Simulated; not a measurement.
# Hf2Si3: one candidate structure

Where does Hf2Si3 go from the start given, Mg3P2 type (Pn-3m, No. 224)?

Program: an electronic-structure code. Level of theory: DFT PBE, scalar-relativistic, plane waves, PAW. These are calculated values, not measurements.

## Step 1: The system as given

Symmetry: Pn-3m, No. 224, cubic system. The conventional cell has a = 5.772 Å, b = 5.772 Å, c = 5.772 Å, α = 90.00°, β = 90.00°, γ = 90.00°. Hf (site symmetry -3m) is surrounded by 6 Si at 2.50 Å. Si (site symmetry -42m) is surrounded by 4 Hf at 2.50 Å.

As a file:

```
CELL_PARAMETERS angstrom
5.77181 0.00000 0.00000
0.00000 5.77181 0.00000
0.00000 0.00000 5.77181
ATOMIC_POSITIONS crystal
Hf 0.25000 0.25000 0.25000
Hf 0.25000 0.75000 0.75000
Hf 0.75000 0.75000 0.25000
Hf 0.75000 0.25000 0.75000
Si 0.00000 0.50000 0.50000
Si 0.00000 0.50000 0.00000
Si 0.50000 0.00000 0.50000
Si 0.00000 0.00000 0.50000
Si 0.50000 0.00000 0.00000
Si 0.50000 0.50000 0.00000
```

## Step 2: Quick check of gap, pressure and forces

input.yaml

```yaml
crystal:
  lattice:
    - [5.7718140308, 0.0, 0.0]
    - [0.0, 5.7718140308, 0.0]
    - [0.0, 0.0, 5.7718140308]
  atoms:
    - { symbol: Hf, position: [0.25, 0.25, 0.25] }
    - { symbol: Hf, position: [0.25, 0.75, 0.75] }
    - { symbol: Hf, position: [0.75, 0.75, 0.25] }
    - { symbol: Hf, position: [0.75, 0.25, 0.75] }
    - { symbol: Si, position: [0.0, 0.5, 0.5] }
    - { symbol: Si, position: [0.0, 0.5, 0.0] }
    - { symbol: Si, position: [0.5, 0.0, 0.5] }
    - { symbol: Si, position: [0.0, 0.0, 0.5] }
    - { symbol: Si, position: [0.5, 0.0, 0.0] }
    - { symbol: Si, position: [0.5, 0.5, 0.0] }
basis:
  ecutwfc: 420
kpoints:
  mp_grid: { grid: [4, 4, 4] }
hamiltonian:
  xc: pbe
scf:
  occupations: { method: gaussian, width: 0.1 }
  lower_state_search: "off"
output:
  forces: true
  stress: true
  eigenvalues: true
```

Started as:

```console
dft run input.yaml --threads 1 --pin off --max-ram 2560MiB --backend cpu --events-out ev --progress --plain --runs-dir out
```

Output, shortened:

```text
[...]
SCF converged after 7 iterations
Free energy (F): -66694.854574 eV
[...]
E sigma→0 (E₀):  -66694.840211 eV
Entropy (-TS):   -0.028726 eV (-2.873 meV/atom)
Fermi energy:    13.185474 eV
[...]
--- Forces (eV/Å), atoms counted from 1 ---
  atom   1  Hf     0.00000000     0.00000000    -0.00000000
  atom   2  Hf     0.00000000    -0.00000000     0.00000000
  atom   3  Hf     0.00000000     0.00000000    -0.00000000
  atom   4  Hf     0.00000000    -0.00000000    -0.00000000
  atom   5  Si     0.00000000    -0.00000000    -0.00000000
  atom   6  Si     0.00000000     0.00000000    -0.00000000
  atom   7  Si     0.00000000     0.00000000     0.00000000
  atom   8  Si     0.00000000     0.00000000     0.00000000
[...]
--- Stress (GPa, compression-positive) ---
       20.287127       0.000000       0.000000
        0.000000      20.287127       0.000000
        0.000000       0.000000      20.287127
  P = ⅓ Tr σ = 20.2871 GPa (202.871 kbar)
--- Band table (eV; the first three rows and the last of 10) ---
[...]
```

Wall time 14 s (1 thread of Intel Xeon Platinum 8488C (Sapphire Rapids), shared host); peak memory 0.52 GiB.

The probe gives pressure 20.3 GPa, largest force 0.00 eV/Å, gap on this mesh none (metal). Stress or forces are large, so a loose relaxation on a coarse mesh comes first.

(Continued in part 2 of 3.)
